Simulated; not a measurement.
This script for a rigid scan of one bond length of CH3ClGeS, SMILES C[S][Ge][Cl] with the Python package of the program (0.2.0) holds a mistake.

`scan_ch3clges.py`:
```python
"""Potential curve of CH3ClGeS along one bond."""

import dft
import matplotlib.pyplot as plt
import numpy as np


def main() -> None:
    ch3clges = (
        dft.Crystal.molecule()
        .atom("C", [-0.2245, 0.6832, -0.5629])
        .atom("S", [1.23, -0.2724, -0.7785])
        .atom("Ge", [0.4185, -1.9625, 0.4214])
        .atom("Cl", [0.3491, -1.3495, 2.504])
        .atom("H", [-0.1511, 1.6736, -1.1477])
        .atom("H", [-1.15, 0.1992, -0.9842])
        .atom("H", [-0.4108, 0.9602, 0.5024])
    )

    symbols = [site.symbol for site in ch3clges.cartesian_sites]
    start = np.array([site.position_ang for site in ch3clges.cartesian_sites])
    axis = (start[4] - start[0]) / np.linalg.norm(start[4] - start[0])
    moving = [4]
    lengths, energies = [1.014, 1.06, 1.106, 1.153, 1.199, 1.245, 1.291, 1.36], []
    for length in lengths:
        xyz = start.copy()
        xyz[moving] += (length - np.linalg.norm(start[4] - start[0])) * axis
        point = dft.Crystal.molecule()
        for symbol, place in zip(symbols, xyz):
            point = point.atom(symbol, place.tolist())
        calc = point.calculation().basis("def2-SVP").functional("pbe")
        summary = calc.run(threads=1, pin="off").report
        energies.append(summary["free_energy_ev"])
        print(f"r = {length:6.3f} A  E = {energies[-1]:.5f} eV  <S^2> = {abs(summary['mean_field']['state']['spin_squared']):.3f}")

    # quartic fit about the minimum
    fit = np.polynomial.Polynomial.fit(lengths, np.array(energies) - min(energies), 4).convert()
    roots = [r.real for r in fit.deriv().roots() if abs(r.imag) < 1e-9 and fit.deriv(2)(r.real) > 0]
    r_e = min(roots, key=lambda r: abs(r - lengths[int(np.argmin(energies))]))
    print(f"minimum of the fit at {r_e:.4f} A, force constant {fit.deriv(2)(r_e):.2f} eV/A^2")
    plt.figure(figsize=(4.5, 3))
    plt.plot(lengths, np.array(energies) - min(energies), "o-")
    plt.xlabel("bond length (A)")
    plt.ylabel("E - E(min) (eV)")
    plt.tight_layout()
    plt.savefig("scan.png", dpi=100)


if __name__ == "__main__":
    main()
```

Output of `python scan_ch3clges.py`:
```text
Traceback (most recent call last):
  File "scan_ch3clges.py", line 50, in <module>
    main()
    ~~~~^^
  File "scan_ch3clges.py", line 31, in main
    calc = point.calculation().basis("def2-SVP").functional("pbe")
           ~~~~~~~~~~~~~~~~~~~~~~~~~^^^^^^^^^^^^
  ...
dft.errors.InputError: .basis: cutoff (an energy: a number in eV, or e.g. 30 * az.Ry) is a number, got 'def2-SVP'
```
(Library frames cut from the traceback.)

What is wrong, and how is it mended?

The fault: the basis name must go under gaussian=. The correction:

```diff
--- before
+++ after
@@ -30,3 +30,7 @@
             point = point.atom(symbol, place.tolist())
-        calc = point.calculation().basis("def2-SVP").functional("pbe")
+        calc = (
+            point.calculation()
+            .basis(gaussian="def2-SVP")
+            .functional("pbe")
+        )
         summary = calc.run(threads=1, pin="off").report
```

With that change:

```console
$ python scan_ch3clges.py
r =  1.014 A  E = -80928.20774 eV  <S^2> = 0.000
r =  1.060 A  E = -80928.33997 eV  <S^2> = 0.000
r =  1.106 A  E = -80928.38311 eV  <S^2> = 0.000
r =  1.153 A  E = -80928.35672 eV  <S^2> = 0.000
r =  1.199 A  E = -80928.27857 eV  <S^2> = 0.000
r =  1.245 A  E = -80928.16166 eV  <S^2> = 0.000
r =  1.291 A  E = -80928.01615 eV  <S^2> = 0.000
r =  1.360 A  E = -80927.76132 eV  <S^2> = 0.000
minimum of the fit at 1.1102 A, force constant 31.62 eV/A^2
```

Notes:
- Total energies depend on the basis set; only differences at equal settings carry meaning.
- The rest of the molecule is held rigid at a force-field or estimated start geometry, and the basis set is modest; single-reference methods fail as a bond breaks.
- The orbitals are restricted, so S² is zero by construction.
- Timing: 17 s on 1 thread of Arm Neoverse V2, on a shared host, peak memory 0.24 GiB.
